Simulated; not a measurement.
# Te2Mo: further runs on the relaxed cell

Aim: for Te2Mo, relax it again with other functionals.

Program: an electronic-structure code. Level of theory: DFT PBE+D3(BJ), scalar-relativistic, plane waves, PAW. These are calculated values, not measurements.

## (1) Starting point

The structure is orthorhombic, space group Pmn2_1 (No. 31). The conventional cell has a = 3.470 Å, b = 6.332 Å, c = 13.276 Å, α = 90.00°, β = 90.00°, γ = 90.00°. Mo (site symmetry m) is surrounded by 6 Te at 2.70 to 2.80 Å and 2 Mo at 2.88 Å. Mo (site symmetry m) has 6 Te at 2.71 to 2.80 Å and 2 Mo at 2.88 Å as nearest neighbours. Te (site symmetry m) has 3 Mo at 2.70 to 2.71 Å as nearest neighbours. Te (site symmetry m) is surrounded by 3 Mo at 2.78 to 2.80 Å. Te (site symmetry m) is surrounded by 3 Mo at 2.79 to 2.80 Å.

Coordinates:

```
Mo Te
1.0
     3.47003    0.00000    0.00000
     0.00000    6.33158    0.00000
     0.00000    0.00000   13.27558
Mo Te
4 8
Direct
  0.00000 0.60465 0.49872
  0.50000 0.39535 0.99872
  0.00000 0.03312 0.01335
  0.50000 0.96688 0.51335
  0.00000 0.86022 0.66118
  0.50000 0.13978 0.16118
  0.00000 0.64271 0.11265
  0.50000 0.35729 0.61265
  0.00000 0.29282 0.85100
  0.50000 0.70718 0.35100
  0.00000 0.21452 0.39890
  0.50000 0.78548 0.89890
```

It is the result of an earlier relaxation at this level (volume 24.31 Å³/atom; gap on the mesh: none (metal)).

## (2) The cell under PBEsol

File input.yaml:

```yaml
crystal:
  lattice:
    - [3.4700314869, 0.0, 0.0]
    - [0.0, 6.3315784693, 0.0]
    - [0.0, 0.0, 13.2755758438]
  atoms:
    - { symbol: Mo, position: [0.0, 0.6046469252, 0.4987231235] }
    - { symbol: Mo, position: [0.5, 0.3953530748, 0.9987231235] }
    - { symbol: Mo, position: [0.0, 0.0331177332, 0.013351975] }
    - { symbol: Mo, position: [0.5, 0.9668822668, 0.513351975] }
    - { symbol: Te, position: [0.0, 0.8602226605, 0.6611848756] }
    - { symbol: Te, position: [0.5, 0.1397773395, 0.1611848756] }
    - { symbol: Te, position: [0.0, 0.6427067563, 0.1126540824] }
    - { symbol: Te, position: [0.5, 0.3572932437, 0.6126540824] }
    - { symbol: Te, position: [0.0, 0.2928197807, 0.8510049553] }
    - { symbol: Te, position: [0.5, 0.7071802193, 0.3510049553] }
    - { symbol: Te, position: [0.0, 0.2145244091, 0.3989019682] }
    - { symbol: Te, position: [0.5, 0.7854755909, 0.8989019682] }
basis:
  ecutwfc: 420
kpoints:
  mp_grid: { grid: [10, 6, 4] }
hamiltonian:
  xc: pbesol
scf:
  occupations: { method: gaussian, width: 0.1 }
output:
  forces: true
  stress: true
  eigenvalues: true
relax:
  adjacent_minimum: "off"
  f_tol: 0.005
  max_steps: 50
  cell: { stress_tol: 0.05 }
```

Run with:

```bash
$ dft run input.yaml --threads 8 --pin off --max-ram 22528MiB --backend cpu --events-out ev --progress --plain --runs-dir out
```

The program printed:

```text
Warning: RAYON_NUM_THREADS=8 ignored (pool sized by the plan → 8); use --threads N
Engine: dft, x86_64-unknown-linux-gnu
Pseudopotentials: kind: paw
Pseudopotential: Mo, paw, valence charge 14, recommended cutoff 420 eV (normal), Mo.paw
Pseudopotential: Te, paw, valence charge 16, recommended cutoff 420 eV (normal), Te.paw
Functional definition: PBEsol
  exchange = pbesol_x
  correlation = pbesol_c
Crystal: 12 atoms, lattice volume = 291.675 Å³
Basis set: ecut = 420 eV, 5703 PW (Γ), exchange–correlation on 48×90×180 points (8 copies of the dense FFT grid, shifted against one another)
Bands: 111, of which v1, the nominal top of the filled ones, is band 92 counted from 1 (91 counted from 0)
Symmetry: 4 space group operations
Space group: Pmn21 (ITA 31), of the structure as read, at distance tolerance 6.6e-5 Å
k-points: 72 of 240 (time reversal used)
Non-local potential: Mo, projectors of the file, l = 0: 3, l = 1: 2, l = 2: 2, l = 3: 1
Non-local potential: Te, projectors of the file, l = 0: 2, l = 1: 2, l = 2: 2, l = 3: 2
PAW form: soft (Blöchl's): semilocal exchange-correlation on the pseudo side does not see the compensation charge
PAW frozen core: Mo, regenerated for the run's functional, and the local potential with it (the file was generated under x = pbe(κ = 0.804, μ = 0.2195149727645171), c = pbe(β = 0.06672455060314922))
PAW frozen core: Te, regenerated for the run's functional, and the local potential with it (the file was generated under x = pbe(κ = 0.804, μ = 0.2195149727645171), c = pbe(β = 0.06672455060314922))
PAW one-centre angular grid: Mo, 590 points (default); XC on 64 Gauss nodes
PAW one-centre angular grid: Te, 590 points (default); XC on 64 Gauss nodes
Initial density: superposition of atomic densities (neutral atoms: chi_scale 0, normalization atom), corrected by the library's trained network
Initial wavefunctions: pseudopotential atomic-orbital guess
Functional: x = pbesol(κ = 0.804, μ = 0.12345679012345678), c = pbesol(β = 0.046)
SCF iter   1: F=—  HF=-74805.183949 eV  |F-HF|=—  |Δ(HF+E_count)|=         —  Δρ=5.68e-3  dr2=1.14e-1  ethr=1.77e-3  ⟨swp⟩=6.7  Hψ=30051  notcnv=0  defer=22
preconditioner: auto → LDOS  [metal: Δε(μ)=0.019 eV  Ē_g=7.320 eV  σ=0.100 eV  W_gap=0.11  n_scr=84 (ndim 8)  ℏωp=18.4 eV  f_vac=0.011  D(μ)=4.08/eV (n_scr^D=16)  β→1.0]
SCF iter   2: F=—  HF=-74805.196885 eV  |F-HF|=—  |Δ(HF+E_count)|=   1.29e-2  Δρ=4.39e-3  dr2=1.58e-1  ethr=6.17e-5  ⟨swp⟩=2.2  Hψ=13485  notcnv=0  defer=641
preconditioner: auto → Kerker (q_TF=auto, 2.527 Å⁻¹)  [metal: Δε(μ)=0.006 eV  Ē_g=7.282 eV  σ=0.100 eV  W_gap=0.03  n_scr=84 (ndim 8)  ℏωp=18.4 eV  f_vac=0.010  D(μ)=4.38/eV (n_scr^D=16)  β→0.5]
SCF iter   3: F=—  HF=-74805.176727 eV  |F-HF|=—  |Δ(HF+E_count)|=   2.02e-2  Δρ=1.32e-3  dr2=1.81e-3  ethr=6.17e-5  ⟨swp⟩=2.0  Hψ=9056  notcnv=0  defer=641
SCF iter   4: F=—  HF=-74805.177348 eV  |F-HF|=—  |Δ(HF+E_count)|=   6.21e-4  Δρ=1.81e-4  dr2=1.26e-4  ethr=9.86e-7  ⟨swp⟩=2.2  Hψ=9665  notcnv=0  defer=641
SCF iter   5: F=—  HF=-74805.177347 eV  |F-HF|=—  |Δ(HF+E_count)|=   9.91e-7  Δρ=5.34e-5  dr2=2.70e-5  ethr=6.85e-8  ⟨swp⟩=2.1  Hψ=8754  notcnv=0  defer=641
SCF iter   6: F=—  HF=-74805.177357 eV  |F-HF|=—  |Δ(HF+E_count)|=   1.01e-5  Δρ=1.63e-5  dr2=2.94e-6  ethr=1.47e-8  ⟨swp⟩=2.0  Hψ=9603  notcnv=0  defer=363
SCF iter   7: F=—  HF=-74805.177357 eV  |F-HF|=—  |Δ(HF+E_count)|=   4.63e-7  Δρ=6.19e-6  dr2=2.64e-7  ethr=1.60e-9  ⟨swp⟩=2.0  Hψ=9423  notcnv=0  defer=355
SCF iter   8: F=-74805.177357 eV  HF=-74805.177357 eV  |F-HF|=1.21e-8  |Δ(HF+E_count)|=   5.60e-9  Δρ=2.20e-6  dr2=3.43e-8  ethr=5.43e-11  ⟨swp⟩=10.1  Hψ=34781  notcnv=0
SCF 1 converged in 8 iterations: F = -74805.177357 eV  dr2 = 3.43e-8
relax step   1: F+E_penalty+E_count = -74805.17735654 eV  Δ(F+E_penalty+E_count) = +0.000e0 eV  max|allowed force component| = 2.683e-1 eV/Å  Δτ_max = 0.0000 Å  P = -0.567 GPa  Ω = 291.675 Å³  (8 SCF iters, dr2 threshold 1.00e-7 eV, accepted)
[... from here on, the SCF cycles and remarks between the steps are left out ...]
relax step   2: F+E_penalty+E_count = -74804.94916662 eV  Δ(F+E_penalty+E_count) = +2.282e-1 eV  max|allowed force component| = 8.670e-1 eV/Å  Δτ_max = 0.1559 Å  P = +1.909 GPa  Ω = 308.199 Å³  energy of the carried Pulay correction = -3.147e-3 eV  (7 SCF iters, dr2 threshold 1.20e-6 eV, rejected (line search))
relax step   3: F+E_penalty+E_count = -74805.20812526 eV  Δ(F+E_penalty+E_count) = -3.077e-2 eV  max|allowed force component| = 3.373e-2 eV/Å  Δτ_max = 0.0482 Å  P = -0.150 GPa  Ω = 296.861 Å³  energy of the carried Pulay correction = -1.007e-3 eV  (10 SCF iters, accepted)
relax step   4: F+E_penalty+E_count = -74805.20448063 eV  Δ(F+E_penalty+E_count) = +3.645e-3 eV  max|allowed force component| = 9.165e-2 eV/Å  Δτ_max = 0.0335 Å  P = +0.388 GPa  Ω = 295.102 Å³  energy of the carried Pulay correction = -6.673e-4 eV  (6 SCF iters, dr2 threshold 3.61e-7 eV, rejected (line search))
relax step   5: F+E_penalty+E_count = -74805.21088388 eV  Δ(F+E_penalty+E_count) = -2.759e-3 eV  max|allowed force component| = 1.930e-2 eV/Å  Δτ_max = 0.0093 Å  P = +0.034 GPa  Ω = 296.641 Å³  energy of the carried Pulay correction = -9.644e-4 eV  (9 SCF iters, accepted)
relax step   6: F+E_penalty+E_count = -74805.21158229 eV  Δ(F+E_penalty+E_count) = -6.984e-4 eV  max|allowed force component| = 6.332e-3 eV/Å  Δτ_max = 0.0116 Å  P = -0.023 GPa  Ω = 297.576 Å³  energy of the carried Pulay correction = -1.144e-3 eV  (6 SCF iters, dr2 threshold 3.48e-8 eV, accepted)
relax step   7: F+E_penalty+E_count = -74805.21162035 eV  Δ(F+E_penalty+E_count) = -3.806e-5 eV  max|allowed force component| = 1.128e-2 eV/Å  Δτ_max = 0.0053 Å  P = +0.013 GPa  Ω = 297.651 Å³  energy of the carried Pulay correction = -1.159e-3 eV  (7 SCF iters, dr2 threshold 2.51e-9 eV, accepted)
relax step   8: F+E_penalty+E_count = -74805.21162582 eV  Δ(F+E_penalty+E_count) = -5.462e-6 eV  max|allowed force component| = 1.587e-3 eV/Å  Δτ_max = 0.0032 Å  P = +0.002 GPa  Ω = 297.752 Å³  energy of the carried Pulay correction = -1.178e-3 eV  (6 SCF iters, dr2 threshold 7.95e-9 eV, accepted)
relax step   9: F+E_penalty+E_count = -74805.21276737 eV  Δ(F+E_penalty+E_count) = -1.142e-3 eV  max|allowed force component| = 1.589e-3 eV/Å  Δτ_max = 0.0000 Å  P = +0.001 GPa  Ω = 297.752 Å³  stress off target by 2.61e-3 GPa  SCF on the basis re-selected at this cell (its energy is not comparable with the rows above)  (6 SCF iters)
basis re-selected at this cell: Δ(F+E_penalty+E_count) = -1.142e-3 eV, ΔP = -0.001 GPa vs the last step (what re-selecting the basis moved, of the pressure what is left beyond the Pulay correction that the steps carried, after the strain that the cell walked since its last selection, with what the two solves' SCF thresholds leave and, on support functions, any second-order correction that the steps lacked; it is no measure of the basis error at this ecutwfc). The dense FFT grid was sized anew with the basis: this SCF ran on 24×45×96 points, the steps before it on 24×45×90, so part of this shift can come from that change (see relax.cell in the input reference). This SCF's stress stands 2.61e-3 GPa from its target on what of the cell is left free (relax.cell.stress_tol is 5.00e-2 GPa) and its largest allowed force component is 1.59e-3 eV/Å (relax.f_tol is 5.00e-3 eV/Å): within both
SCF converged after 6 iterations
Free energy (F): -74805.212767 eV
Harris-Foulkes:  -74805.212767 eV  (|F-HF|=0.00e0)
Internal energy: -74805.192261 eV  (E = F + TS)
E sigma→0 (E₀):  -74805.202514 eV
Entropy (-TS):   -0.020506 eV (-1.709 meV/atom)
Fermi energy:    12.759220 eV
--- Per-component energies (eV) ---
  E_band       = -2289.462756
  E_kinetic    = 3223.212379
  E_local      = -14900.457978  (includes V_loc(G=0)·N_el)
  E_nonlocal   = -1879.607768
  E_hartree    = 8324.646855
  E_xc         = -1721.898333
  E_vxc        = -1754.404853  (∫ρ·V_xc dr)
  E_paw        = -49256.671314  (= ΣΔE_a)
  E_vpaw       = -3627.497361  (= ΣTr[D̂ρ^β])
  E_aug_tail   = -0.001296  (compensation charges beyond the density's cutoff)
  E_ewald      = -18598.250525
  E_core_change = 3.835719  (= ΣΔE_core)
  E_smearing   = -0.020506  (= −TS)
  E_closure    = -0.000000  (closes the sum)
  Σ components = -74805.212767   (vs F -74805.212767, Δ=0.00e0)
--- Forces (eV/Å), atoms counted from 1 ---
  atom   1  Mo    -0.00000000     0.00132906     0.00093365
  atom   2  Mo     0.00000000    -0.00132906     0.00093365
  atom   3  Mo    -0.00000000     0.00158924    -0.00068962
  atom   4  Mo     0.00000000    -0.00158924    -0.00068962
  atom   5  Te    -0.00000000    -0.00110230    -0.00026507
  atom   6  Te     0.00000000     0.00110230    -0.00026507
  atom   7  Te     0.00000000     0.00080791     0.00038522
  atom   8  Te    -0.00000000    -0.00080791     0.00038522
  atom   9  Te     0.00000000    -0.00064079     0.00019289
  atom  10  Te     0.00000000     0.00064079     0.00019289
  atom  11  Te     0.00000000     0.00039451    -0.00055724
  atom  12  Te    -0.00000000    -0.00039451    -0.00055724
  max |Σ_I F_I| component: 3.54e-7 eV/Å
--- Stress (GPa, compression-positive) ---
        0.000637      -0.000000      -0.000000
       -0.000000       0.002607       0.000000
       -0.000000       0.000000      -0.000793
  P = ⅓ Tr σ = 0.0008 GPa (0.008 kbar)
--- Band table (eV; the first three rows and the last of 72) ---
  k-point 0: bands = ["-48.2568", "-48.2568", "-48.1919", "-48.1919", "-24.2718", "-24.2714", "-24.2566", "-24.2565", "-24.2562", "-24.2560", "-24.2440", "-24.2437", "-24.2301", "-24.2299", "-24.2149", "-24.2139", "-24.2139", "-24.2133", "-24.1974", "-24.1965", "-24.1964", "-24.1958", "-24.1929", "-24.1927", "-24.1834", "-24.1832", "-24.1813", "-24.1813", "-24.1761", "-24.1756", "-24.1650", "-24.1646", "-24.1474", "-24.1474", "-24.1314", "-24.1314", "-24.1095", "-24.1093", "-24.0990", "-24.0990", "-24.0930", "-24.0928", "-24.0854", "-24.0854", "-22.5486", "-22.5486", "-22.4411", "-22.4410", "-22.4308", "-22.4308", "-22.2672", "-22.2672", "-22.2653", "-22.2653", "-22.1034", "-22.1034", "-0.6414", "-0.2965", "0.3174", "0.8983", "1.2461", "1.4579", "1.4852", "1.7663", "6.6279", "6.8179", "6.9815", "7.4876", "7.9789", "8.1859", "8.3853", "8.5251", "9.0555", "10.0666", "10.0851", "10.1595", "10.1814", "10.1920", "10.3897", "10.5885", "10.7739", "10.8536", "11.2284", "11.4285", "11.6744", "11.9841", "12.0944", "12.2149", "12.2814", "12.6015", "12.8579", "12.9110", "13.1760", "13.4032", "13.6517", "13.7388", "13.8311", "14.5224", "14.6869", "14.7809", "15.0321", "15.4000", "15.7176", "15.7180", "15.8689", "16.0302", "16.1818", "16.4110", "17.2318", "17.3415", "17.8154"]
[... 3 lines left out ...]
--- Relaxed structure (8 steps of the walk, 6 accepted, 1 SCFs on fresh bases) ---
  F+E_penalty+E_count = -74805.21276737 eV   max|allowed force component| = 1.589e-3 eV/Å   (the final SCF, on the basis selected at the relaxed cell)
  cell:  # Å, volume = 297.7516 Å³
    - [3.45059907524425, -5.668439323643158e-35, 1.3140896245137896e-17]
    - [-1.0342894152864142e-34, 6.320763468190701, -1.9392926536620268e-34]
    - [5.027417342362062e-17, -4.066162463569802e-34, 13.651806300438572]
  atoms:
    - { symbol: Mo, position: [8.066006529601948e-20, 0.6015276706340855, 0.4988497244975633] }
    - { symbol: Mo, position: [0.5, 0.3984723293659143, 0.9988497244975632] }
    - { symbol: Mo, position: [-9.981203903920004e-20, 0.03726928138382632, 0.013195313786488545] }
    - { symbol: Mo, position: [0.5, 0.9627307186161735, 0.5131953137864884] }
    - { symbol: Te, position: [-3.0521544542729278e-18, 0.8570585712798916, 0.6563943290363436] }
    - { symbol: Te, position: [0.5, 0.14294142872010795, 0.15639432903634345] }
    - { symbol: Te, position: [-1.9338549366251903e-18, 0.6467621437319432, 0.10961877659878459] }
    - { symbol: Te, position: [0.5, 0.35323785626805665, 0.6096187765987845] }
    - { symbol: Te, position: [3.0090234277891365e-18, 0.2951351618495799, 0.8557278050305491] }
    - { symbol: Te, position: [0.5, 0.7048648381504202, 0.35572780503054907] }
    - { symbol: Te, position: [1.996137936852164e-18, 0.21103055387756292, 0.4020350310502709] }
    - { symbol: Te, position: [0.5, 0.7889694461224369, 0.902035031050271] }
```

Wall time 8.1 min (8 threads of Intel Xeon at 2.50GHz (Skylake/Cascade Lake), shared host); peak memory 2.7 GiB.

The steps of the relaxation:

```csv
step,E - E(step 1) (eV/cell),largest force component (eV/Å),pressure (GPa),volume (Å³)
1,0.0000,0.2683,-0.57,291.67
2,0.2282,0.8670,1.91,308.20
3,-0.0308,0.0337,-0.15,296.86
4,-0.0271,0.0916,0.39,295.10
5,-0.0335,0.0193,0.03,296.64
6,-0.0342,0.0063,-0.02,297.58
7,-0.0343,0.0113,0.01,297.65
8,-0.0343,0.0016,0.00,297.75
9,-0.0354,0.0016,0.00,297.75
```

Step 1 is the start. Step 9 repeats the geometry before it on a plane-wave basis chosen anew for that cell, so its energy need not be comparable with the rows above. Steps 2, 4 were tried and not accepted.

|  | before | after | change |
| --- | --- | --- | --- |
| a (Å) | 3.470 | 3.451 | -0.6 % |
| b (Å) | 6.332 | 6.321 | -0.2 % |
| c (Å) | 13.276 | 13.652 | +2.8 % |
| volume (Å³/atom) | 24.31 | 24.81 | +2.1 % |
| shortest distance (Å) | 2.696 | 2.687 | -0.3 % |
| space group (0.01 Å) | Pmn2_1 | Pmn2_1 | same |

Forces and stress were held to the start's 4 operations: a distortion of lower symmetry was not tested.

(Continued in part 2 of 4.)
